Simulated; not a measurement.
# SiS4: from a guess to a relaxed structure

Aim: relax a trial structure of SiS4 and see where it ends.

Computed with an electronic-structure code (DFT PBE, scalar-relativistic, plane waves, PAW, unless a step's input says otherwise).

## (1) The system as given

Symmetry: F-43m, No. 216, cubic system. Conventional cell: a = 7.614 Å, b = 7.614 Å, c = 7.614 Å, α = 90.00°, β = 90.00°, γ = 90.00°. Si (site symmetry -43m) is surrounded by 12 S at 3.13 Å. S (site symmetry 3m) is surrounded by 3 S at 2.40 Å.

As a file:

```cif
data_structure
_symmetry_space_group_name_H-M 'F-43m'
_symmetry_Int_Tables_number 216
_cell_length_a 7.6141
_cell_length_b 7.6141
_cell_length_c 7.6141
_cell_angle_alpha 90.000
_cell_angle_beta 90.000
_cell_angle_gamma 90.000
_cell_volume 441.43
loop_
_atom_site_label
_atom_site_type_symbol
_atom_site_symmetry_multiplicity
_atom_site_Wyckoff_symbol
_atom_site_fract_x
_atom_site_fract_y
_atom_site_fract_z
_atom_site_occupancy
Si1 Si 4 c 0.25000 0.25000 0.25000 1
S1 S 16 e 0.38862 0.11138 0.88862 1
```

A structure generator made this guess: random cell by space group and Wyckoff sites (F-43m, No. 216). The dimensions are guesses.

## (2) A first look at the guess

The input, input.yaml:

```yaml
crystal:
  lattice:
    - [0.0, 3.80706996, 3.80706996]
    - [3.80706996, 0.0, 3.80706996]
    - [3.80706996, 3.80706996, 0.0]
  atoms:
    - { symbol: Si, position: [0.75, 0.75, 0.75] }
    - { symbol: S, position: [0.38862072, 0.38862072, 0.38862072] }
    - { symbol: S, position: [0.38862072, 0.38862072, 0.83413784] }
    - { symbol: S, position: [0.38862072, 0.83413784, 0.38862072] }
    - { symbol: S, position: [0.83413784, 0.38862072, 0.38862072] }
basis:
  ecutwfc: 420
kpoints:
  mp_grid: { grid: [4, 4, 4] }
hamiltonian:
  xc: pbe
scf:
  occupations: { method: gaussian, width: 0.1 }
  lower_state_search: "off"
output:
  forces: true
  stress: true
  eigenvalues: true
```

Started as:

```
$ dft run input.yaml --threads 1 --pin off --max-ram 2560MiB --backend cpu --events-out ev --progress --plain --runs-dir out
```

Log (excerpt; [...] marks lines left out):

```text
Warning: RAYON_NUM_THREADS=1 ignored (pool sized by the plan → 1); use --threads N
[...]
Pseudopotentials: kind: paw
Pseudopotential: Si, paw, valence charge 4, recommended cutoff 420 eV (normal), Si.paw
Pseudopotential: S, paw, valence charge 6, recommended cutoff 420 eV (normal), S.paw
Functional definition: PBE
[...]
Crystal: 5 atoms, lattice volume = 110.358 Å³
Basis set: ecut = 420 eV, 2109 PW (Γ), exchange–correlation on 72×72×72 points (8 copies of the dense FFT grid, shifted against one another)
Bands: 19, of which v1, the nominal top of the filled ones, is band 14 counted from 1 (13 counted from 0)
Symmetry: 24 space group operations
Space group: F-43m (ITA 216), of the structure as read, at distance tolerance 4.8e-5 Å
k-points: 8 of 64 (time reversal used)
[...]
SCF iter   1: F=—  HF=-4238.014270 eV  |F-HF|=—  |Δ(HF+E_count)|=         —  Δρ=3.57e-3  dr2=1.50e-2  ethr=1.77e-3  ⟨swp⟩=7.6  Hψ=876  notcnv=0
[...]
SCF iter   7: F=-4238.013464 eV  HF=-4238.013464 eV  |F-HF|=3.89e-9  |Δ(HF+E_count)|=   8.86e-8  Δρ=2.19e-6  dr2=5.70e-9  ethr=3.57e-10  ⟨swp⟩=7.2  Hψ=733  notcnv=0
[...]
SCF converged after 7 iterations
Free energy (F): -4238.013464 eV
[...]
E sigma→0 (E₀):  -4237.978551 eV
Entropy (-TS):   -0.069826 eV (-13.965 meV/atom)
Fermi energy:    5.748708 eV
[...]
--- Forces (eV/Å), atoms counted from 1 ---
  atom   1  Si     0.00000000    -0.00000000     0.00000000
  atom   2  S     -0.78851346    -0.78851346    -0.78851346
  atom   3  S      0.78851346     0.78851346    -0.78851346
  atom   4  S      0.78851346    -0.78851346     0.78851346
  atom   5  S     -0.78851346     0.78851346     0.78851346
[...]
--- Stress (GPa, compression-positive) ---
        0.732384       0.000000       0.000000
        0.000000       0.732384      -0.000000
        0.000000      -0.000000       0.732384
  P = ⅓ Tr σ = 0.7324 GPa (7.324 kbar)
--- Band table (eV; the first three rows and the last of 8) ---
  k-point 0: bands = ["-11.3756", "-6.2667", "-6.2667", "-6.2667", "-2.6012", "-0.6915", "-0.2291", "-0.2291", "-0.2291", "1.5566", "1.5566", "6.0377", "6.0377", "6.0377", "6.9899", "6.9899", "6.9899", "8.3780", "8.3780"]
[...]
```

It took 0.9 s on 1 thread of Intel Xeon 6975P-C (Granite Rapids), shared host; peak memory 0.34 GiB.

The probe gives pressure 0.7 GPa, largest force 1.37 eV/Å, gap on this mesh none (metal). A guess like this is first relaxed loosely on the coarse mesh.

## (3) Rough relaxation on the coarse mesh

input.yaml: that of step 2 with these lines changed.

```diff
@@ -24 +24,6 @@
   eigenvalues: true
+relax:
+  adjacent_minimum: "off"
+  f_tol: 0.04
+  max_steps: 70
+  cell: { stress_tol: 0.4 }
```

Started as:

```
$ dft run input.yaml --threads 1 --pin off --max-ram 2560MiB --backend cpu --events-out ev --progress --plain --runs-dir out
```

Log:

```text
Warning: RAYON_NUM_THREADS=1 ignored (pool sized by the plan → 1); use --threads N
Engine: dft, x86_64-unknown-linux-gnu
[... 4 set-up lines as earlier in the session ...]
  parameter kappa = 0.804
  parameter beta = 0.06672455060314922
  exchange = pbe_x(kappa = kappa, mu = beta*pi^2/3)
  correlation = pbe_c(beta = beta)
Crystal: 5 atoms, lattice volume = 110.358 Å³
Basis set: ecut = 420 eV, 2109 PW (Γ), exchange–correlation on 72×72×72 points (8 copies of the dense FFT grid, shifted against one another)
Bands: 19, of which v1, the nominal top of the filled ones, is band 14 counted from 1 (13 counted from 0)
[... 2 set-up lines as earlier in the session ...]
k-points: 8 of 64 (time reversal used)
Non-local potential: Si, projectors of the file, l = 0: 2, l = 1: 2, l = 2: 2
Non-local potential: S, projectors of the file, l = 0: 2, l = 1: 2, l = 2: 2
PAW form: soft (Blöchl's): semilocal exchange-correlation on the pseudo side does not see the compensation charge
PAW one-centre angular grid: Si, 110 points (default); XC on 64 Gauss nodes
PAW one-centre angular grid: S, 110 points (default); XC on 64 Gauss nodes
Initial density: superposition of atomic densities (neutral atoms: chi_scale 0, normalization atom), corrected by the library's trained network
Initial wavefunctions: pseudopotential atomic-orbital guess
Functional: x = pbe(κ = 0.804, μ = 0.2195149727645171), c = pbe(β = 0.06672455060314922)
SCF iter   1: F=—  HF=-4238.014269 eV  |F-HF|=—  |Δ(HF+E_count)|=         —  Δρ=3.57e-3  dr2=1.50e-2  ethr=1.77e-3  ⟨swp⟩=7.6  Hψ=876  notcnv=0
preconditioner: auto → LDOS  [metal: Δε(μ)=0.007 eV  Ē_g=7.956 eV  σ=0.100 eV  W_gap=0.04  n_scr=14 (ndim 8)  ℏωp=18.7 eV  f_vac=0.060  D(μ)=13.99/eV (n_scr^D=180)  β→1.0]
SCF iter   2: F=—  HF=-4238.013159 eV  |F-HF|=—  |Δ(HF+E_count)|=   1.11e-3  Δρ=1.66e-3  dr2=2.83e-3  ethr=5.36e-5  ⟨swp⟩=2.0  Hψ=301  notcnv=0
SCF iter   3: F=—  HF=-4238.013713 eV  |F-HF|=—  |Δ(HF+E_count)|=   5.55e-4  Δρ=6.25e-4  dr2=9.19e-4  ethr=1.01e-5  ⟨swp⟩=2.0  Hψ=241  notcnv=0
SCF iter   4: F=—  HF=-4238.013631 eV  |F-HF|=—  |Δ(HF+E_count)|=   8.26e-5  Δρ=2.55e-4  dr2=1.59e-4  ethr=3.28e-6  ⟨swp⟩=2.1  Hψ=241  notcnv=0
SCF iter   5: F=—  HF=-4238.013609 eV  |F-HF|=—  |Δ(HF+E_count)|=   2.16e-5  Δρ=7.21e-5  dr2=1.20e-5  ethr=5.69e-7  ⟨swp⟩=2.2  Hψ=226  notcnv=0
SCF iter   6: F=—  HF=-4238.013464 eV  |F-HF|=—  |Δ(HF+E_count)|=   1.45e-4  Δρ=1.20e-5  dr2=2.77e-7  ethr=4.29e-8  ⟨swp⟩=2.0  Hψ=234  notcnv=0
SCF iter   7: F=-4238.013464 eV  HF=-4238.013464 eV  |F-HF|=3.87e-9  |Δ(HF+E_count)|=   8.92e-8  Δρ=2.19e-6  dr2=5.73e-9  ethr=3.57e-10  ⟨swp⟩=7.1  Hψ=751  notcnv=0
SCF 1 converged in 7 iterations: F = -4238.013464 eV  dr2 = 5.73e-9
relax step   1: F+E_penalty+E_count = -4238.01346450 eV  Δ(F+E_penalty+E_count) = +0.000e0 eV  max|allowed force component| = 7.885e-1 eV/Å  Δτ_max = 0.0000 Å  P = +0.732 GPa  Ω = 110.358 Å³  (7 SCF iters, dr2 threshold 1.00e-7 eV, accepted)
Crystal: 5 atoms, lattice volume = 101.400 Å³
Basis set: ecut = 420 eV, 1989 PW (Γ), exchange–correlation on 72×72×72 points (8 copies of the dense FFT grid, shifted against one another)
Initial density: handed on by an earlier stage of this run
Initial wavefunctions: those handed on with the density
iter 1 solved again at ethr=7.59e-5 eV; its pass at ethr=3.10e-3 eV (dr2=2.13e-2 eV) is discarded
SCF iter   1: F=—  HF=-4238.251913 eV  |F-HF|=—  |Δ(HF+E_count)|=         —  Δρ=4.43e-3  dr2=2.51e-2  ethr=7.59e-5  ⟨swp⟩=2.2  Hψ=1029  notcnv=0
preconditioner: auto → LDOS  [metal: Δε(μ)=0.031 eV  Ē_g=8.060 eV  σ=0.100 eV  W_gap=0.17  n_scr=14 (ndim 8)  ℏωp=19.5 eV  f_vac=0.043  D(μ)=13.77/eV (n_scr^D=180)  β→1.0]
SCF iter   2: F=—  HF=-4238.248161 eV  |F-HF|=—  |Δ(HF+E_count)|=   3.75e-3  Δρ=1.59e-3  dr2=4.33e-3  ethr=7.59e-5  ⟨swp⟩=2.1  Hψ=261  notcnv=0
SCF iter   3: F=—  HF=-4238.248076 eV  |F-HF|=—  |Δ(HF+E_count)|=   8.54e-5  Δρ=8.01e-4  dr2=8.39e-4  ethr=1.55e-5  ⟨swp⟩=2.8  Hψ=267  notcnv=0
SCF iter   4: F=—  HF=-4238.248034 eV  |F-HF|=—  |Δ(HF+E_count)|=   4.18e-5  Δρ=2.51e-4  dr2=1.10e-4  ethr=2.99e-6  ⟨swp⟩=2.0  Hψ=228  notcnv=0
SCF iter   5: F=—  HF=-4238.248017 eV  |F-HF|=—  |Δ(HF+E_count)|=   1.67e-5  Δρ=8.02e-5  dr2=6.03e-6  ethr=3.92e-7  ⟨swp⟩=2.0  Hψ=235  notcnv=0
SCF iter   6: F=-4238.248021 eV  HF=-4238.248021 eV  |F-HF|=1.47e-7  |Δ(HF+E_count)|=   3.54e-6  Δρ=1.26e-5  dr2=1.40e-7  ethr=1.79e-9  ⟨swp⟩=4.2  Hψ=862  notcnv=0
SCF 2 converged in 6 iterations: F = -4238.248021 eV  dr2 = 1.40e-7
relax step   2: F+E_penalty+E_count = -4238.24802103 eV  Δ(F+E_penalty+E_count) = -2.346e-1 eV  max|allowed force component| = 5.936e-1 eV/Å  Δτ_max = 0.0724 Å  P = +3.611 GPa  Ω = 101.400 Å³  energy of the carried Pulay correction = +4.276e-4 eV  (6 SCF iters, dr2 threshold 5.00e-7 eV, accepted)
Crystal: 5 atoms, lattice volume = 103.071 Å³
iter 1 solved again at ethr=1.73e-4 eV; its pass at ethr=3.10e-3 eV (dr2=4.84e-2 eV) is discarded
SCF iter   1: F=—  HF=-4238.484797 eV  |F-HF|=—  |Δ(HF+E_count)|=         —  Δρ=5.45e-3  dr2=5.43e-2  ethr=1.73e-4  ⟨swp⟩=1.1  Hψ=984  notcnv=0
preconditioner: auto → LDOS  [metal: Δε(μ)=0.041 eV  Ē_g=7.845 eV  σ=0.100 eV  W_gap=0.23  n_scr=14 (ndim 8)  ℏωp=19.4 eV  f_vac=0.049  D(μ)=9.24/eV (n_scr^D=112)  β→1.0]
SCF iter   2: F=—  HF=-4238.476825 eV  |F-HF|=—  |Δ(HF+E_count)|=   7.97e-3  Δρ=1.45e-3  dr2=2.30e-3  ethr=1.73e-4  ⟨swp⟩=2.4  Hψ=217  notcnv=0
SCF iter   3: F=—  HF=-4238.476981 eV  |F-HF|=—  |Δ(HF+E_count)|=   1.56e-4  Δρ=6.74e-4  dr2=5.23e-4  ethr=8.22e-6  ⟨swp⟩=2.0  Hψ=263  notcnv=0
SCF iter   4: F=—  HF=-4238.476944 eV  |F-HF|=—  |Δ(HF+E_count)|=   3.66e-5  Δρ=1.34e-4  dr2=2.64e-5  ethr=1.87e-6  ⟨swp⟩=2.1  Hψ=236  notcnv=0
SCF iter   5: F=—  HF=-4238.477007 eV  |F-HF|=—  |Δ(HF+E_count)|=   6.27e-5  Δρ=4.68e-5  dr2=2.64e-6  ethr=9.43e-8  ⟨swp⟩=2.0  Hψ=242  notcnv=0
SCF iter   6: F=-4238.477007 eV  HF=-4238.477007 eV  |F-HF|=8.73e-8  |Δ(HF+E_count)|=   4.05e-7  Δρ=1.05e-5  dr2=9.12e-8  ethr=1.79e-9  ⟨swp⟩=6.8  Hψ=779  notcnv=0
SCF 3 converged in 6 iterations: F = -4238.477007 eV  dr2 = 9.12e-8
relax step   3: F+E_penalty+E_count = -4238.47700742 eV  Δ(F+E_penalty+E_count) = -2.290e-1 eV  max|allowed force component| = 1.255e-1 eV/Å  Δτ_max = 0.0838 Å  P = +1.730 GPa  Ω = 103.071 Å³  energy of the carried Pulay correction = +3.451e-4 eV  (6 SCF iters, dr2 threshold 5.00e-7 eV, accepted)
Crystal: 5 atoms, lattice volume = 106.558 Å³
Basis set: ecut = 420 eV, 2085 PW (Γ), exchange–correlation on 72×72×72 points (8 copies of the dense FFT grid, shifted against one another)
iter 1 solved again at ethr=2.47e-5 eV; its pass at ethr=3.10e-3 eV (dr2=6.92e-3 eV) is discarded
SCF iter   1: F=—  HF=-4238.502356 eV  |F-HF|=—  |Δ(HF+E_count)|=         —  Δρ=1.62e-3  dr2=7.38e-3  ethr=2.47e-5  ⟨swp⟩=1.5  Hψ=932  notcnv=0
preconditioner: auto → LDOS  [metal: Δε(μ)=0.119 eV  Ē_g=7.676 eV  σ=0.100 eV  W_gap=0.46  n_scr=14 (ndim 8)  ℏωp=19.0 eV  f_vac=0.053  D(μ)=7.51/eV (n_scr^D=64)  β→1.0]
SCF iter   2: F=—  HF=-4238.501009 eV  |F-HF|=—  |Δ(HF+E_count)|=   1.35e-3  Δρ=3.04e-4  dr2=9.16e-5  ethr=2.47e-5  ⟨swp⟩=2.0  Hψ=198  notcnv=0
SCF iter   3: F=—  HF=-4238.501180 eV  |F-HF|=—  |Δ(HF+E_count)|=   1.71e-4  Δρ=8.99e-5  dr2=1.10e-5  ethr=3.27e-7  ⟨swp⟩=2.2  Hψ=264  notcnv=0
SCF iter   4: F=—  HF=-4238.501182 eV  |F-HF|=—  |Δ(HF+E_count)|=   2.00e-6  Δρ=3.37e-5  dr2=1.15e-6  ethr=3.94e-8  ⟨swp⟩=2.2  Hψ=252  notcnv=0
SCF iter   5: F=-4238.501182 eV  HF=-4238.501182 eV  |F-HF|=7.21e-8  |Δ(HF+E_count)|=   7.34e-8  Δρ=8.13e-6  dr2=1.32e-7  ethr=1.79e-9  ⟨swp⟩=5.9  Hψ=715  notcnv=0
SCF 4 converged in 5 iterations: F = -4238.501182 eV  dr2 = 1.32e-7
relax step   4: F+E_penalty+E_count = -4238.50118231 eV  Δ(F+E_penalty+E_count) = -2.417e-2 eV  max|allowed force component| = 1.478e-2 eV/Å  Δτ_max = 0.0226 Å  P = -0.216 GPa  Ω = 106.558 Å³  energy of the carried Pulay correction = +1.771e-4 eV  (5 SCF iters, dr2 threshold 5.00e-7 eV, accepted)
Initial wavefunctions: pseudopotential atomic-orbital guess (no wavefunctions were taken with the density)
iter 1 solved again at ethr=3.07e-7 eV; its pass at ethr=3.10e-3 eV (dr2=8.59e-5 eV) is discarded
SCF iter   1: F=—  HF=-4238.500949 eV  |F-HF|=—  |Δ(HF+E_count)|=         —  Δρ=1.10e-5  dr2=1.22e-7  ethr=3.07e-7  ⟨swp⟩=3.1  Hψ=1301  notcnv=0
preconditioner: auto → LDOS  [metal: Δε(μ)=0.116 eV  Ē_g=7.664 eV  σ=0.100 eV  W_gap=0.45  n_scr=14 (ndim 8)  ℏωp=19.0 eV  f_vac=0.050  D(μ)=7.62/eV (n_scr^D=64)  β→1.0]
SCF iter   2: F=—  HF=-4238.501063 eV  |F-HF|=—  |Δ(HF+E_count)|=   1.14e-4  Δρ=6.76e-6  dr2=8.60e-8  ethr=4.34e-10  ⟨swp⟩=2.2  Hψ=269  notcnv=0
SCF iter   3: F=—  HF=-4238.501063 eV  |F-HF|=—  |Δ(HF+E_count)|=   2.24e-8  Δρ=1.71e-6  dr2=4.43e-9  ethr=3.07e-10  ⟨swp⟩=2.0  Hψ=240  notcnv=0
SCF iter   4: F=-4238.501063 eV  HF=-4238.501063 eV  |F-HF|=2.36e-11  |Δ(HF+E_count)|=   1.61e-9  Δρ=3.72e-7  dr2=1.06e-10  ethr=1.14e-11  ⟨swp⟩=4.9  Hψ=613  notcnv=0
SCF 5 converged in 4 iterations: F = -4238.501063 eV  dr2 = 1.06e-10
relax step   5: F+E_penalty+E_count = -4238.50106290 eV  Δ(F+E_penalty+E_count) = +1.194e-4 eV  max|allowed force component| = 1.480e-2 eV/Å  Δτ_max = 0.0000 Å  P = -0.218 GPa  Ω = 106.558 Å³  stress off target by 2.18e-1 GPa  SCF on the basis re-selected at this cell (its energy is not comparable with the rows above)  (4 SCF iters)
basis re-selected at this cell: Δ(F+E_penalty+E_count) = +1.194e-4 eV, ΔP = -0.003 GPa vs the last step (what re-selecting the basis moved, of the pressure what is left beyond the Pulay correction that the steps carried, after the strain that the cell walked since its last selection, with what the two solves' SCF thresholds leave and, on support functions, any second-order correction that the steps lacked; it is no measure of the basis error at this ecutwfc). This SCF's stress stands 2.18e-1 GPa from its target on what of the cell is left free (relax.cell.stress_tol is 4.00e-1 GPa) and its largest allowed force component is 1.48e-2 eV/Å (relax.f_tol is 4.00e-2 eV/Å): within both
SCF converged after 4 iterations
Free energy (F): -4238.501063 eV
Harris-Foulkes:  -4238.501063 eV  (|F-HF|=2.36e-11)
Internal energy: -4238.462974 eV  (E = F + TS)
E sigma→0 (E₀):  -4238.482019 eV
Entropy (-TS):   -0.038089 eV (-7.618 meV/atom)
Fermi energy:    6.089478 eV
--- Per-component energies (eV) ---
  E_band       = -9.980577
  E_kinetic    = 450.373549
  E_local      = -581.133453  (includes V_loc(G=0)·N_el)
  E_nonlocal   = 144.136706
  E_hartree    = 192.120196
  E_xc         = -436.761603
  E_vxc        = -387.238582  (∫ρ·V_xc dr)
  E_paw        = -2911.493531  (= ΣΔE_a)
  E_vpaw       = -20.359275  (= ΣTr[D̂ρ^β])
  E_aug_tail   = 0.000016  (compensation charges beyond the density's cutoff)
  E_ewald      = -1095.704855
  E_smearing   = -0.038089  (= −TS)
  E_closure    = 0.000000  (closes the sum)
  Σ components = -4238.501063   (vs F -4238.501063, Δ=0.00e0)
--- Forces (eV/Å), atoms counted from 1 ---
  atom   1  Si     0.00000000    -0.00000000    -0.00000000
  atom   2  S      0.01480123     0.01480123     0.01480123
  atom   3  S     -0.01480123    -0.01480123     0.01480123
  atom   4  S     -0.01480123     0.01480123    -0.01480123
  atom   5  S      0.01480123    -0.01480123    -0.01480123
  max |Σ_I F_I| component: 1.82e-16 eV/Å
--- Stress (GPa, compression-positive) ---
       -0.218343       0.000000       0.000000
        0.000000      -0.218343      -0.000000
        0.000000      -0.000000      -0.218343
  P = ⅓ Tr σ = -0.2183 GPa (-2.183 kbar)
--- Band table (eV; the first three rows and the last of 8) ---
  k-point 0: bands = ["-10.0742", "-5.6129", "-5.6129", "-5.6129", "-2.3578", "-0.4843", "0.2973", "0.2973", "0.2973", "2.1140", "2.1140", "6.1690", "6.1690", "6.1690", "7.4172", "7.4172", "7.4172", "8.7737", "8.7737"]
  k-point 1: bands = ["-9.7770", "-6.6523", "-5.6815", "-5.6815", "-1.6841", "-0.8046", "0.6181", "0.6181", "1.7643", "2.1992", "2.1992", "5.6720", "5.9051", "5.9051", "7.0583", "7.0583", "7.2154", "7.4413", "8.6749"]
  k-point 2: bands = ["-9.3016", "-7.6246", "-5.7460", "-5.7460", "-1.9198", "0.1691", "0.7738", "0.7738", "3.3350", "3.3350", "3.4876", "3.8438", "3.8438", "3.9710", "6.7602", "7.4658", "7.9077", "7.9077", "8.7025"]
  k-point 7: bands = ["-8.5372", "-8.4424", "-6.0239", "-5.9459", "-1.6411", "0.5257", "0.8276", "1.5344", "3.0851", "3.2159", "3.3833", "3.7546", "4.1442", "5.8054", "5.9280", "6.9048", "6.9429", "7.1486", "8.1044"]
--- Relaxed structure (4 steps of the walk, 4 accepted, 1 SCFs on fresh bases) ---
  F+E_penalty+E_count = -4238.50106290 eV   max|allowed force component| = 1.480e-2 eV/Å   (the final SCF, on the basis selected at the relaxed cell)
  cell:  # Å, volume = 106.5579 Å³
    - [8.242352272785225e-33, 3.7628638984802545, 3.7628638984802545]
    - [3.7628638984802545, 3.8664042049793514e-33, 3.7628638984802545]
    - [3.7628638984802545, 3.7628638984802545, 3.968313500482386e-33]
  atoms:
    - { symbol: Si, position: [0.7500000000000001, 0.7500000000000001, 0.7500000000000001] }
    - { symbol: S, position: [0.37506417559095995, 0.37506417559095995, 0.37506417559095995] }
    - { symbol: S, position: [0.37506417559095995, 0.37506417559095995, 0.8748074732271199] }
    - { symbol: S, position: [0.37506417559095995, 0.8748074732271199, 0.37506417559095995] }
    - { symbol: S, position: [0.8748074732271199, 0.37506417559095995, 0.37506417559095995] }
```

Wall time 4.4 s (1 thread of Intel Xeon 6975P-C (Granite Rapids), shared host); peak memory 0.36 GiB.

Step by step:

```
step  energy from step 1 (eV/cell)  largest force component (eV/Å)  pressure (GPa)  volume (Å³)
   1                        0.0000                          0.7885            0.73       110.36
   2                       -0.2346                          0.5936            3.61       101.40
   3                       -0.4635                          0.1255            1.73       103.07
   4                       -0.4877                          0.0148           -0.22       106.56
   5                       -0.4876                          0.0148           -0.22       106.56
```

Step 1 is the start. Step 5 repeats the geometry before it on a plane-wave basis chosen anew for that cell, so its energy need not be comparable with the rows above.

Lengths and angles in the start's conventional setting:

|  | before | after | change |
| --- | --- | --- | --- |
| a (Å) | 7.614 | 7.526 | -1.2 % |
| b (Å) | 7.614 | 7.526 | -1.2 % |
| c (Å) | 7.614 | 7.526 | -1.2 % |
| volume (Å³/atom) | 22.07 | 21.31 | -3.4 % |
| shortest distance (Å) | 2.399 | 2.659 | +10.9 % |
| space group (0.01 Å) | F-43m | F-43m | same |

Forces and stress were held to the start's 24 operations: a distortion of lower symmetry was not tested.

(Continued in part 2 of 2.)
